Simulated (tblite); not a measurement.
# CH5BO2 (methylboronic acid) at IPEA1-xTB

Aim: the energy change on altering one bond length of CH5BO2 (methylboronic acid) at IPEA1-xTB, from 2 runs. 

The calculation is run with tblite 0.8.0.

20 further runs of the same task are left out: 20 set aside as unsound or not needed.

### Step 1. The molecule

The species is CH5BO2 (9 atoms), meant as a singlet with charge 0. As SMILES, `CB(O)O`. Geometry: relaxed at GFN2-xTB. This is one conformer, not always the lowest.

Bond lengths: C1–B2 1.589 Å, B2–O3 1.357 Å, B2–O4 1.357 Å, C1–H5 1.086 Å, C1–H6 1.087 Å, C1–H7 1.085 Å, O3–H8 0.958 Å, O4–H9 0.958 Å. Some angles: C1–B2–O3 118.5°, C1–B2–O4 118.5°, O3–B2–O4 123.0°, B2–C1–H5 111.3°, B2–C1–H6 110.3°, B2–C1–H7 111.5°, B2–O3–H8 117.3°, B2–O4–H9 117.3°, H5–C1–H6 107.0°, H5–C1–H7 108.7°.

### Step 2. Energy and forces at IPEA1-xTB

File input.xyz:

```xyz
9

C      0.628940     0.549200    -0.934870
B     -0.162940    -0.153280     0.250200
O     -1.361500    -0.727710    -0.021980
O      0.388350    -0.147590     1.489890
H      0.605990    -0.053990    -1.837160
H      0.171820     1.504480    -1.179930
H      1.663460     0.735940    -0.667040
H     -1.826750    -1.139390     0.707280
H     -0.107360    -0.567650     2.193600
```

File xtb_job.py:

```python
import json
import numpy as np
from ase.io import read
from tblite.ase import TBLite
from ase.units import Debye

molecule = read("input.xyz")
start = molecule.get_positions()

molecule.calc = TBLite(
    method="IPEA1-xTB",
    charge=0,
    accuracy=0.1,
    spin_polarization=1.0,
    verbosity=0,
)
print(f"Potential energy: {molecule.get_potential_energy():.6f} eV")
print(f"Dipole: {np.linalg.norm(molecule.get_dipole_moment()) / Debye:.4f} D")
for a, q in zip(molecule, molecule.get_charges()):
    print(f"{a.symbol}{a.index + 1} {q:+.4f}")
print("Forces (eV/angstrom):")
for a, F in zip(molecule, molecule.get_forces()):
    print(f"{a.symbol:<2} {F[0]:11.6f} {F[1]:11.6f} {F[2]:11.6f}")
json.dump(dict(energy=molecule.get_potential_energy(), forces=molecule.get_forces().tolist(), dipole=molecule.get_dipole_moment().tolist(), charges=molecule.get_charges().tolist(),
               symbols=molecule.get_chemical_symbols(), start=start.tolist(), final=molecule.positions.tolist()), open("results.json", "w"))
```

Started as:

```bash
$ python xtb_job.py
```

The log of the run:

```text
Potential energy: -446.080594 eV
Dipole: 2.7115 D
C1 -0.0915
B2 +0.0879
O3 -0.3145
O4 -0.3144
H5 +0.0462
H6 +0.0495
H7 +0.0434
H8 +0.2469
H9 +0.2465
Forces (eV/angstrom):
C    -0.010627    0.035606   -0.033705
B    -0.078351   -0.083262    0.135018
O     0.152663    0.114424   -0.133655
O     0.064528    0.094953   -0.239211
H     0.119954   -0.164758   -0.413237
H    -0.088309    0.405323   -0.153992
H     0.457187    0.128964   -0.079617
H    -0.519101   -0.332286    0.266365
H    -0.097945   -0.198964    0.652035
```

Run time: 1.4 s. Hardware: 1 thread of Intel Xeon at 2.70GHz, shared host.

### Step 3. The distorted shape

File job.py:

```python
import json
import numpy as np
from tblite.interface import Calculator

symbols = ["C", "B", "O", "O", "H", "H", "H", "H", "H"]
numbers = np.array([6, 5, 8, 8, 1, 1, 1, 1, 1])
positions = np.array([  # bohr
    [1.210211, 1.607796, -0.914070],
    [-0.286225, 0.280301, 1.325388],
    [-2.551176, -0.805214, 0.811042],
    [0.755562, 0.291054, 3.668062],
    [1.145155, -0.102026, -3.471729],
    [0.346379, 3.413014, -1.377166],
    [3.165170, 1.960683, -0.407945],
    [-3.430371, -1.583177, 2.189144],
    [-0.181194, -0.502745, 4.997882],
])

xtb = Calculator("IPEA1-xTB", numbers, positions, charge=0, uhf=0)
xtb.set("verbosity", 0)
xtb.set("accuracy", 0.1)
xtb.add("spin-polarization", 1.0)
res = xtb.singlepoint()

print(f"Total energy: {res.get('energy') * 627.5095:.8f} kcal/mol")
eps = np.atleast_2d(res.get("orbital-energies")) * 27.211386
occ = np.atleast_2d(res.get("orbital-occupations"))
filled = occ.sum(axis=0) if eps.shape[0] == 1 else occ[0]
homo = np.nonzero(filled > 0.5)[0].max()
print(f"HOMO {eps[0, homo]:.4f} eV")
if homo + 1 < eps.shape[1]:
    print(f"LUMO {eps[0, homo + 1]:.4f} eV, gap {eps[0, homo + 1] - eps[0, homo]:.4f} eV")
mu = res.get("dipole") * 2.541746
print(f"Dipole moment: {np.linalg.norm(mu):.4f} D, components " + " ".join(f"{c:.4f}" for c in mu))
q = res.get("charges")
g = res.get("gradient")
print("atom     charge      dE/dx        dE/dy        dE/dz   (Eh/bohr)")
for i, s in enumerate(symbols):
    print(f"{s:<2}{i + 1:<3} {q[i]:9.4f} {g[i, 0]:12.7f} {g[i, 1]:12.7f} {g[i, 2]:12.7f}")
print(f"gradient norm {np.linalg.norm(g):.6f} Eh/bohr")
out = {k: np.asarray(res.get(k)).tolist() for k in ("energy", "gradient", "charges", "dipole", "orbital-energies", "orbital-occupations")}
out.update(symbols=symbols, positions=(positions * 0.529177210903).tolist())
json.dump(out, open("results.json", "w"))
```

Started as:

```bash
$ python job.py
```

The log of the run:

```text
Total energy: -10224.56793282 kcal/mol
HOMO -13.1536 eV
LUMO -7.0822 eV, gap 6.0714 eV
Dipole moment: 3.0226 D, components -1.3914 -0.7945 2.5630
atom     charge      dE/dx        dE/dy        dE/dz   (Eh/bohr)
C 1     -0.0633    0.0037048    0.0524894    0.0733117
B 2      0.0857    0.0012026    0.0077813    0.0137917
O 3     -0.3148   -0.0027947   -0.0026803    0.0020651
O 4     -0.3114   -0.0035785   -0.0032676    0.0040970
H 5      0.0179   -0.0036136   -0.0684031   -0.1011491
H 6      0.0478    0.0005789    0.0006982    0.0127394
H 7      0.0428   -0.0072531    0.0040739    0.0119997
H 8      0.2451    0.0098969    0.0060810   -0.0050005
H 9      0.2501    0.0018565    0.0032271   -0.0118549
gradient norm 0.155142 Eh/bohr
```

It took 0.35 s on 1 thread of Intel Xeon at 2.70GHz, shared host.

### Step 4. Outcome

At IPEA1-xTB:

| quantity | value |
| --- | --- |
| first shape: total energy | -16.39316 Eh |
| first shape: dipole moment | 2.71 D |
| first shape: largest force on an atom | 0.689 eV/Å |
| distorted shape: total energy | -16.29389 Eh |
| distorted shape: dipole moment | 3.02 D |
| distorted shape: HOMO energy | -13.15 eV |
| distorted shape: LUMO energy | -7.08 eV |
| distorted shape: HOMO–LUMO gap | 6.07 eV |
| distorted shape: largest force on an atom | 6.282 eV/Å |
| energy change with the C1–H5 bond stretched from 1.086 to 1.628 Å | 2.701 eV |

**Reading.** With the C1–H5 bond stretched from 1.086 to 1.628 Å the energy rises by 2.70 eV (62 kcal/mol). The first shape isn't relaxed at this level, so the change isn't measured from a minimum. The largest force (first shape) is 0.69 eV/Å: the shape isn't a stationary point for this species at this level.
